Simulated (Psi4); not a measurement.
# GaHClF (SMILES [F][GaH][Cl]): a chain of runs

Aim: a structure relaxation (wB97X-D/def2-SVP), then the harmonic vibrations, then the vertical excitations (TD-wB97X-D/def2-SVP) of GaHClF. 

The calculation is run with Psi4 1.11.

### 1 The structure to begin with

The species is GaHClF (4 atoms), meant as a singlet with charge 0. SMILES: `[F][GaH][Cl]`. All atoms were displaced at random from a relaxed shape. The run starts from this shape.

Bond lengths: F1–Ga2 1.680 Å, Ga2–Cl3 2.244 Å, Ga2–H4 1.493 Å. Angles: F1–Ga2–Cl3 107.5°, F1–Ga2–H4 130.8°, Cl3–Ga2–H4 121.7°.

### 2 A structure relaxation at wB97X-D/def2-SVP (density fitting) (run 1)

File input.inp:

```
memory 1600 mb

molecule {
  0 1
  F     -1.631835    -0.017995     0.327709
  Ga    -0.021727     0.239250    -0.075022
  Cl     1.100766    -1.645717     0.397569
  H      0.654561     1.425670    -0.677876
  symmetry c1
}

set globals {
  basis        def2-SVP
  reference    rks
  geom_maxiter 60
}

e = opt("wb97x-d")
```

Run with:

```bash
$ psi4 -i input.inp -o input.out -n 1
```

input.out:

```text
Psi4 1.11 release

gradient() will perform analytic gradient computation.

   => Loading Basis Set <=

    Name: DEF2-SVP
    Role: ORBITAL
    Keyword: BASIS

   => WB97X-D: Empirical Dispersion <=

    Chai and Head-Gordon Dispersion Correction

        s6 =       1.000000

         ---------------------------------------------------------
                                   SCF
                              RKS Reference
                        1 Threads,   1525 MiB Core
         ---------------------------------------------------------

  ==> Geometry <==

    Molecular point group: c1
    Full point group: C1

    Geometry (in Angstrom), charge = 0, multiplicity = 1:

       Center              X                  Y                   Z               Mass
    ------------   -----------------  -----------------  -----------------  -----------------
         F           -1.685526418542     0.304549238540     0.212500853690    18.998403162730
         GA          -0.075418418542     0.561794238540    -0.190230146310    68.925573500000
         CL           1.047074581458    -1.323172761460     0.282360853690    34.968852682000
         H            0.600869581458     1.748214238540    -0.793084146310     1.007825032230

  Running in c1 symmetry.

  Rotational constants: A =      0.48080  B =      0.11047  C =      0.08983 [cm^-1]
  Rotational constants: A =  14413.96599  B =   3311.75513  C =   2693.04455 [MHz]
  Nuclear repulsion =  252.999147792403136

  Charge       = 0
  Multiplicity = 1
  Electrons    = 58
  Nalpha       = 29
  Nbeta        = 29

  ==> Algorithm <==

  SCF Algorithm Type is DF.
  DIIS enabled.
  MOM disabled.
  Fractional occupation disabled.
  Guess Type is SAD.
  Energy threshold   = 1.00e-08
  Density threshold  = 1.00e-08
  Integral threshold = 1.00e-12

  ==> Primary Basis <==

  Basis Set: DEF2-SVP
    Blend: DEF2-SVP
    Number of shells: 29
    Number of basis functions: 69
    Number of Cartesian functions: 74
    Spherical Harmonics?: true
    Max angular momentum: 2

  ==> DFT Potential <==

   => LibXC <=

    Version 7.1.2

   => Composite Functional: WB97X-D <=

    wB97X-D Hyb-GGA Exchange-Correlation Functional

    Deriv               =              1
    GGA                 =           TRUE
    Meta                =          FALSE

    Exchange Hybrid     =           TRUE
    MP2 Hybrid          =          FALSE

   => Exchange-Correlation Functionals <=

    1.0000   wB97X-D range-separated functional

   => Exact (HF) Exchange <=

    0.7780            HF,LR [omega = 0.2000]
    0.2220               HF

   => LibXC Density Thresholds  <==

    XC_HYB_GGA_XC_WB97X_D:  1.00E-14

   => Molecular Quadrature <=

    Radial Scheme          =       TREUTLER
    Pruning Scheme         =           NONE
    Nuclear Scheme         =       TREUTLER

    Blocking Scheme        =         OCTREE
    BS radius alpha        =              1
    Pruning alpha          =              1
    Radial Points          =             75
    Spherical Points       =            302
    Total Points           =          86636
    Total Blocks           =            714
    Max Points             =            256
    Max Functions          =             67
    Weights Tolerance      =       1.00E-15

   => Loading Basis Set <=

    Name: (DEF2-SVP AUX)
    Role: JKFIT
    Keyword: DF_BASIS_SCF

  ==> Integral Setup <==

  DFHelper Memory: AOs need 0.053 GiB; user supplied 0.990 GiB.
  SCF_SUBTYPE=INCORE selected. In-core MEM_DF algorithm will be used.
  Using in-core AOs.

  ==> MemDFJK: Density-Fitted J/K Matrices <==

    J tasked:                   Yes
    K tasked:                   Yes
    wK tasked:                  Yes
    Omega:                2.000E-01
    Memory [MiB]:              1013
    Algorithm:                 Core
    Schwarz Cutoff:           1E-12
    Mask sparsity (%):       3.4867
    Fitting Condition:        1E-10

   => Auxiliary Basis Set <=

  Basis Set: (DEF2-SVP AUX)
    Blend: DEF2-UNIVERSAL-JKFIT
    Number of shells: 129
    Number of basis functions: 489
    Number of Cartesian functions: 639
    Spherical Harmonics?: true
    Max angular momentum: 5

  Cached 100.0% of DFT collocation blocks in 0.128 [GiB].

  Minimum eigenvalue in the overlap matrix is 2.9687410854E-02.
  Reciprocal condition number of the overlap matrix is 8.8054920624E-03.
    Using symmetric orthogonalization.

  ==> Pre-Iterations <==

  SCF Guess: Superposition of Atomic Densities via on-the-fly atomic UHF (no occupation information).

   -------------------------
    Irrep   Nso     Nmo
   -------------------------
     A         69      69
   -------------------------
    Total      69      69
   -------------------------

  ==> Iterations <==

                           Total Energy        Delta E     RMS |[F,P]|

[... 4 lines left out ...]
   @DF-RKS iter   4: -2485.14133215609718   -2.25118e-01   1.17482e-03 ADIIS/DIIS
[... 4 lines left out ...]
   @DF-RKS iter   9: -2485.14282005120958   -1.72884e-07   1.37323e-06 DIIS
[... 4 lines left out ...]
  Energy and wave function converged.
[... 38 lines left out ...]
    Two-Electron Energy =                1309.7794218009948963
[... 18 lines left out ...]
 Dipole X            :         -1.4726261            1.6883356            0.2157095
[... 123 lines left out ...]
	Measures of convergence in internal coordinates in au.
[... 126 lines left out ...]
   @DF-RKS iter   0: -2485.14025471918603   -2.48514e+03   4.48263e-03
[... 4 lines left out ...]
   @DF-RKS iter   5: -2485.14897590866303   -1.39940e-06   6.81407e-06 DIIS
[... 4 lines left out ...]
   @DF-RKS iter  10: -2485.14897607796001   -5.00222e-12   6.27004e-09 DIIS
[... 18 lines left out ...]
    One-Electron Energy =               -3965.8781477212078244
[... 4 lines left out ...]
    Total Energy =                      -2485.1489760779600147
[... 104 lines left out ...]
	                                 ==> Convergence Check <==
[... 107 lines left out ...]
                           Total Energy        Delta E     RMS |[F,P]|
[... 5 lines left out ...]
   @DF-RKS iter   4: -2485.14898232595260   -8.91053e-06   2.37092e-05 DIIS
[... 4 lines left out ...]
   @DF-RKS iter   9: -2485.14898475749533   -1.31877e-10   3.08110e-08 DIIS
[... 18 lines left out ...]
    Nuclear Repulsion Energy =            256.2112672549873196
[... 4 lines left out ...]
    VV10 Nonlocal Energy =                  0.0000000000000000
[... 59 lines left out ...]
    Weights Tolerance      =       1.00E-15
[... 121 lines left out ...]
    Weights Tolerance      =       1.00E-15
[... 36 lines left out ...]
   @DF-RKS iter   3: -2485.15006308867942   -1.14101e-05   3.74458e-05 DIIS
[... 4 lines left out ...]
   @DF-RKS iter   8: -2485.15006740981380   -2.76486e-10   5.72311e-08 DIIS
[... 15 lines left out ...]
  @DF-RKS Final Energy: -2485.15006740982653
[... 7 lines left out ...]
    Empirical Dispersion Energy =          -0.0006338389366218
[... 18 lines left out ...]
 Dipole Z            :         -0.2396255           -0.0437595           -0.2833850
[... 96 lines left out ...]
	  Convergence Criteria     1.00e-06 *    3.00e-04 *             o    1.20e-03 *             o
[... 102 lines left out ...]
   @DF-RKS iter   2: -2485.15018083977520   -1.06080e-05   4.81400e-05 DIIS
[... 4 lines left out ...]
   @DF-RKS iter   7: -2485.15018558701831   -7.02130e-10   1.27441e-07 DIIS
[... 15 lines left out ...]
  @DF-RKS Final Energy: -2485.15018558708698
[... 7 lines left out ...]
    Empirical Dispersion Energy =          -0.0006363411300156
[... 18 lines left out ...]
 Dipole Z            :         -0.3134594           -0.0007202           -0.3141796
[... 96 lines left out ...]
	  Convergence Criteria     1.00e-06 *    3.00e-04 *             o    1.20e-03 *             o
[... 90 lines left out ...]
   @DF-RKS iter   2: -2485.15018799151085   -6.31823e-07   1.33597e-05 DIIS
[... 4 lines left out ...]
   @DF-RKS iter   7: -2485.15018834767943   -4.82032e-11   3.18120e-08 DIIS
[... 18 lines left out ...]
    Nuclear Repulsion Energy =            255.4348101222064713
[... 4 lines left out ...]
    VV10 Nonlocal Energy =                  0.0000000000000000
[... 59 lines left out ...]
    Weights Tolerance      =       1.00E-15
[... 121 lines left out ...]
    Weights Tolerance      =       1.00E-15
[... 24 lines left out ...]
   @DF-RKS iter   3: -2485.15018891450245   -1.31913e-08   5.69556e-07 DIIS
[... 4 lines left out ...]
  Energy and wave function converged.
[... 11 lines left out ...]
       1A   -372.825081     2A   -101.676848     3A    -46.118109
       4A    -40.863323     5A    -40.859192     6A    -40.858391
       7A    -24.777814     8A     -9.584235     9A     -7.335400
[... 6 lines of this table left out ...]
      28A     -0.418180    29A     -0.407293

    Virtual:

      30A      0.010340    31A      0.037244    32A      0.111411
      33A      0.163980    34A      0.199918    35A      0.309036
      36A      0.314912    37A      0.363172    38A      0.400092
[... 9 lines of this table left out ...]
      66A      3.203512    67A      3.221431    68A      3.257553
      69A      3.584905

    Final Occupation by Irrep:
              A
    DOCC [    29 ]
    NA   [    29 ]
    NB   [    29 ]

  @DF-RKS Final Energy: -2485.15018891530144

   => Energetics <=

    Nuclear Repulsion Energy =            255.3893666518320629
    One-Electron Energy =               -3968.1313408430573872
    Two-Electron Energy =                1312.1115664086630659
    DFT Exchange-Correlation Energy =     -84.5191455802524843
    Empirical Dispersion Energy =          -0.0006355524869678
    VV10 Nonlocal Energy =                  0.0000000000000000
    Total Energy =                      -2485.1501889153018965

Computation Completed

Properties will be evaluated at   0.000000,   0.000000,   0.000000 [a0]

Properties computed using the SCF density matrix

 Multipole Moments:

 ------------------------------------------------------------------------------------
     Multipole            Electronic (a.u.)      Nuclear  (a.u.)        Total (a.u.)
 ------------------------------------------------------------------------------------

 L = 1.  Multiply by 2.5417464519 to convert [e a0] to [Debye]
 Dipole X            :         -1.1046330            1.5771902            0.4725572
 Dipole Y            :          1.4342793           -0.8432092            0.5910701
 Dipole Z            :         -0.3235133            0.0048838           -0.3186295
 Magnitude           :                                                    0.8210961

 ------------------------------------------------------------------------------------

	total time  =          2 seconds =       0.03 minutes

         ------------------------------------------------------------
                                   SCF GRAD
         ------------------------------------------------------------

  ==> Geometry <==

    Molecular point group: c1
    Full point group: C1

    Geometry (in Angstrom), charge = 0, multiplicity = 1:

       Center              X                  Y                   Z               Mass
    ------------   -----------------  -----------------  -----------------  -----------------
         F           -1.757064015090     0.401997339120     0.198397253932    18.998403162730
         GA          -0.056258485489     0.503052348358    -0.179637511312    68.925573500000
         CL           1.049737525451    -1.261384864192     0.268952580188    34.968852682000
         H            0.546664369384     1.784736738696    -0.786421905554     1.007825032230

  Nuclear repulsion =  255.389366651832063

   => Molecular Quadrature <=

    Radial Scheme          =       TREUTLER
    Pruning Scheme         =           NONE
    Nuclear Scheme         =       TREUTLER

    Blocking Scheme        =         OCTREE
    BS radius alpha        =              1
    Pruning alpha          =              1
    Radial Points          =             75
    Spherical Points       =            302
    Total Points           =          86643
    Total Blocks           =            726
    Max Points             =            256
    Max Functions          =             67
    Weights Tolerance      =       1.00E-15

  -Total Gradient:
     Atom            X                  Y                   Z
    ------   -----------------  -----------------  -----------------
       1        0.000409791925    -0.000087411398    -0.000049277461
       2        0.000337768362    -0.000063572418    -0.000041466483
       3        0.000431630578    -0.000064483829    -0.000062260248
       4        0.000387023226    -0.000067800430    -0.000052343262

	total time  =          1 seconds =       0.02 minutes

    			-----------------------------------------

    			 OPTKING 3.0: for geometry optimizations

    			        with contributions from

    			-----------------------------------------

	                            ===> Fragment 1 <==

	 Z (Atomic Numbers)          Masses                          Geom
	       9.000000            18.998403         -3.32036977  0.75966487  0.37491647
	      31.000000            68.925573         -0.10631313  0.95063117 -0.33946570
	      17.000000            34.968853          1.98371643 -2.38367193  0.50824672
	       1.000000             1.007825          1.03304594  3.37266364 -1.48612202

	 - Coordinate -           - BOHR/RAD -       - ANG/DEG -
	 R(1,2)           =         3.298025           1.745240
	 R(2,3)           =         4.025471           2.130188
	 R(2,4)           =         2.911907           1.540915
[... 5 lines of this table left out ...]
	 O(4,2,1,3)       =        -0.000032          -0.001860

	        --- Internal Coordinate Step in ANG or DEG, aJ/ANG or AJ/DEG ---
	-------------------------------------------------------------------------------
	           Coordinate      Previous         Force          Change          New
	           ----------      --------        ------          ------        ------
	               R(1,2)       1.74524        0.00015        0.00003       1.74527
	               R(2,3)       2.13019       -0.00012       -0.00005       2.13014
	               R(2,4)       1.54091       -0.00002        0.00000       1.54092
[... 5 lines of this table left out ...]
	           O(4,2,1,3)      -0.00186        0.00000        0.00370       0.00184
	-------------------------------------------------------------------------------

	                                 ==> Convergence Check <==

	Measures of convergence in internal coordinates in au.

	Criteria marked as inactive (o), active & met (*), and active & unmet ( ).

	----------------------------------------------------------------------------------------------
	   Step    Total Energy     Delta E     Max Force     RMS Force      Max Disp      RMS Disp
	----------------------------------------------------------------------------------------------
	  Convergence Criteria     1.00e-06 *    3.00e-04 *             o    1.20e-03 *             o
	----------------------------------------------------------------------------------------------
	     7   -2485.15018892   -5.68e-07 *    3.50e-05 *    1.65e-05 o    2.53e-04 *    1.18e-04 o  ~
	----------------------------------------------------------------------------------------------

Next Geometry in Ang
	Fragment 1 (Ang)

	    F  -1.7569869073   0.4019957696   0.1983929181
	   Ga  -0.0561525743   0.5030235753  -0.1796802945
	   Cl   1.0496618027  -1.2614498007   0.2690012870
	    H   0.5465570731   1.7848320178  -0.7864234934

    Final optimized geometry and variables:
    Molecular point group: c1
    Full point group: C1

    Geometry (in Angstrom), charge = 0, multiplicity = 1:

    F           -1.757064015090     0.401997339120     0.198397253932
    GA          -0.056258485489     0.503052348358    -0.179637511312
    CL           1.049737525451    -1.261384864192     0.268952580188
    H            0.546664369384     1.784736738696    -0.786421905554

    Psi4 run time: 0:00:23.62

[set-up sections that repeat, and orbital energies of the middle runs, are left out above]
```

The script printed:

```text
Optimizer: Optimization complete!
```

Run time: 25 s. Hardware: 1 thread of Intel Xeon Platinum 8488C (Sapphire Rapids), shared host; peak memory 0.44 GiB.

Step by step:

| step | energy from the first frame kept (eV) | largest force (eV/Å) |
| --- | --- | --- |
| 0 | 0.0000 | 2.9366 |
| 1 | -0.1675 | 0.9502 |
| 2 | -0.1678 | 0.4832 |
| 3 | -0.1972 | 0.2354 |
| 4 | -0.2004 | 0.0725 |
| 5 | -0.2005 | 0.0288 |
| 6 | -0.2005 | 0.0227 |

After the run. Bond lengths: F1–Ga2 1.745 Å, Ga2–Cl3 2.130 Å, Ga2–H4 1.541 Å. Angles: F1–Ga2–Cl3 114.4°, F1–Ga2–H4 121.0°, Cl3–Ga2–H4 124.7°.

### 3 The harmonic vibrations at wB97X-D/def2-SVP (density fitting) (run 2)

File job.dat:

```
memory 1600 MB

molecule {
  F
  Ga 1 1.74524
  Cl 2 2.130187 1 114.35607
  H 2 1.540916 1 120.98225 3 179.99779
}

set {
  basis def2-SVP
  t 600.0
  rotational_symmetry_number 1
}

result, w = frequency("wb97x-d", return_wfn=True)
```

Run with:

```bash
$ psi4 -n 1 job.dat job.out
```

job.out, cut to the lines that bear on the results:

```text
[...]
  Running in c1 symmetry.
[...]
  Nuclear repulsion =  255.389378269370980
[...]
  Multiplicity = 1
[...]
  Nalpha       = 29
  Nbeta        = 29
[...]
    Number of basis functions: 69
[...]
   @DF-RKS iter   1: -2483.52621576375395   -2.14754e+00   3.57114e-02 DIIS/ADIIS
[...]
   @DF-RKS iter  13: -2485.15019001338669   -4.54747e-12   3.46097e-09 DIIS
[...]
  @DF-RKS Final Energy: -2485.15019001338669
   => Energetics <=
    Nuclear Repulsion Energy =            255.3975420149346576
    One-Electron Energy =               -3968.1480298501683137
    Two-Electron Energy =                1312.1202750224229021
    DFT Exchange-Correlation Energy =     -84.5193413823180464
    Empirical Dispersion Energy =          -0.0006358182576176
    VV10 Nonlocal Energy =                  0.0000000000000000
    Total Energy =                      -2485.1501900133866911
[...]
  -Total Gradient:
     Atom            X                  Y                   Z
    ------   -----------------  -----------------  -----------------
       1        0.000000559914    -0.000081693770     0.000436540152
       2       -0.000001733784     0.000235474415     0.000568972763
       3        0.000000483640    -0.000128027054     0.000430475184
       4        0.000000706151    -0.000428428162     0.000115481288
[...]
  ==> Harmonic Vibrational Analysis <==
[...]
  Freq [cm^-1]                 173.8755            442.1352            471.0993
[...]
  IR activ [km/mol]            18.8184             55.3556             63.5225
[...]
  Freq [cm^-1]                 617.4021            730.3529           2105.6893
[...]
  IR activ [km/mol]            110.7487            53.6989             72.8960
[...]
  Total E_0, Enthalpy at 0 [K]                                                        -2485.13984472 [Eh]
[...]
  Total H, Enthalpy at  600.00 [K]                                                    -2485.12703142 [Eh]
[...]
  Total G, Gibbs energy at  600.00 [K]                                                -2485.20470178 [Eh]
[...]
```

The script printed:

```text
Warning: used thermodynamics relations inappropriate for low-frequency modes: ['173.8755' '442.1352' '471.0993' '617.4021']
```

It took 77 s on 1 thread of Intel Xeon Platinum 8488C (Sapphire Rapids), shared host; peak memory 0.46 GiB.

[end of part 1 of 2]
